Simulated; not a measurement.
# TlSi5: from a guess to a relaxed structure, part 2 of 2

The task: take a trial cell of TlSi5 to zero force and stress.

DFT PBE, scalar-relativistic, plane waves, PAW. The steps go on from the part before.

### Step 4. Changed: ecutwfc 25.7 Ry, mp_grid.shift [0.5, 0.5, 0.5]

Input file input.yaml:

```yaml
crystal:
  lattice:
    - [5.4776494739, 0.0, 0.0]
    - [-2.7388247369, 4.7437835974, 0.0]
    - [0.0, 0.0, 4.179744489]
  atoms:
    - { symbol: Tl, position: [0.0, 0.0, 0.0] }
    - { symbol: Si, position: [0.5, 0.0, 0.5] }
    - { symbol: Si, position: [0.5, 0.5, 0.5] }
    - { symbol: Si, position: [0.0, 0.5, 0.5] }
    - { symbol: Si, position: [0.3333333333, 0.6666666667, 0.0] }
    - { symbol: Si, position: [0.6666666667, 0.3333333333, 0.0] }
basis:
  ecutwfc: "25.7 Ry"
kpoints:
  mp_grid: { grid: [12, 12, 10], shift: [0.5, 0.5, 0.5] }
hamiltonian:
  xc: pbe
scf:
  occupations: { method: gaussian, width: 0.1 }
output:
  forces: true
  eigenvalues: true
  stress: true
```

The run is started by

```bash
$ dft run input.yaml --threads 1 --pin off --max-ram 2560MiB --backend cpu --events-out ev --progress --plain --runs-dir out
```

Output (excerpt; [...] marks lines left out):

```text
Warning: basis.ecutwfc = 349.6663132609458 eV is below the records' recommended 420 eV, and the density's cutoff is lower with it unless basis.ecutrho_ratio is high enough to keep the records' density cutoff: compare with a run at a higher cutoff
Warning: crystal.symmetry: narrowed to the stabiliser of the k-point mesh — unitary ops 24 → 8; excluded 16 operations that carry a point of the 12×12×10 mesh (shift [0.5, 0.5, 0.5]) off the mesh (the run samples exactly the mesh kpoints.mp_grid names, as under crystal.symmetry.detect: [...]
Warning: RAYON_NUM_THREADS=1 ignored (pool sized by the plan → 1); use --threads N
[...]
Pseudopotentials: kind: paw
Pseudopotential: Tl, paw, valence charge 13, recommended cutoff 420 eV (normal), Tl.paw
Pseudopotential: Si, paw, valence charge 4, recommended cutoff 420 eV (normal), Si.paw
Functional definition: PBE
[...]
Crystal: 6 atoms, lattice volume = 108.610 Å³
Basis set: ecut = 349.6663132609458 eV, 1627 PW (Γ), exchange–correlation on 72×72×54 points (8 copies of the dense FFT grid, shifted against one another)
Bands: 23, of which v1, the nominal top of the filled ones, is band 17 counted from 1 (16 counted from 0)
Symmetry: 8 space group operations
k-points: 210 of 1440
[...]
SCF iter   1: F=—  HF=-14620.066662 eV  |F-HF|=—  |Δ(HF+E_count)|=         —  Δρ=1.88e-3  dr2=3.44e-3  ethr=1.77e-3  ⟨swp⟩=6.5  Hψ=25136  notcnv=0
[...]
SCF iter   7: F=-14620.067367 eV  HF=-14620.067367 eV  |F-HF|=1.94e-9  |Δ(HF+E_count)|=   1.28e-8  Δρ=1.26e-6  dr2=2.91e-9  ethr=3.03e-10  ⟨swp⟩=7.6  Hψ=21065  notcnv=0
[...]
SCF converged after 7 iterations
Free energy (F): -14620.067367 eV
[...]
E sigma→0 (E₀):  -14620.061005 eV
Entropy (-TS):   -0.012725 eV (-2.121 meV/atom)
Fermi energy:    9.612040 eV
[...]
--- Forces (eV/Å), atoms counted from 1 ---
  atom   1  Tl     0.00000000    -0.00000000     0.00000000
  atom   2  Si    -0.00000000     0.00000000     0.00000000
  atom   3  Si    -0.00000000     0.00000000     0.00000000
  atom   4  Si    -0.00000000     0.00000000     0.00000000
  atom   5  Si     0.01264113    -0.00729836     0.00000000
  atom   6  Si    -0.01264113     0.00729836    -0.00000000
[...]
--- Stress (GPa, compression-positive) ---
        0.475192       0.037950       0.000000
        0.037950       0.519012      -0.000000
        0.000000      -0.000000      -0.671624
  P = ⅓ Tr σ = 0.1075 GPa (1.075 kbar)
--- Band table (eV; the first three rows and the last of 210) ---
[... band rows left out ...]
[...]
```

Run time: 6.5 s. Hardware: 1 thread of AMD EPYC 9R45 (Zen 5), shared host; peak memory 0.62 GiB.

```
    run     ending  energy change  pressure (GPa)  gap (eV)  force (eV/Å)  cycles   time
 step 3  converged              0             0.0      0.00          0.00       -   23 s
variant  converged  +8.7 meV/atom             0.1      0.00          0.01       7  6.5 s
```

Changing the cutoff and k-point mesh moves the energy by +8.7 meV/atom. More than one kind of setting changed, and this run alone doesn't tell their shares apart. The log warns that the cutoff is under what these potentials recommend, so the shift holds truncation error. The variant is not converged in its settings.

### Step 5. Results

The summary covers parts 1 to 2. Changes of volume or cell count from the first structure of part 1.

```
                              quantity                                                                       value
symmetry at the end (tolerance 0.05 Å)                                                space group P6/mmm (No. 191)
                     conventional cell  a = 5.478 Å, b = 5.478 Å, c = 4.180 Å, α = 90.00°, β = 90.00°, γ = 120.00°
                                volume                                                               18.10 Å³/atom
              energy over the elements                                                               +0.51 eV/atom
                       gap on the mesh                                                                none (metal)
```

What this shows: The space group P6/mmm (No. 191) is kept, and the volume per atom shrinks by 3.2 % from the first guess. The formation energy is positive, so the separate elements lie lower. No finished test with a distortion of lower symmetry is shown, so the end may be a saddle point. Spin-orbit coupling is left out for Tl.
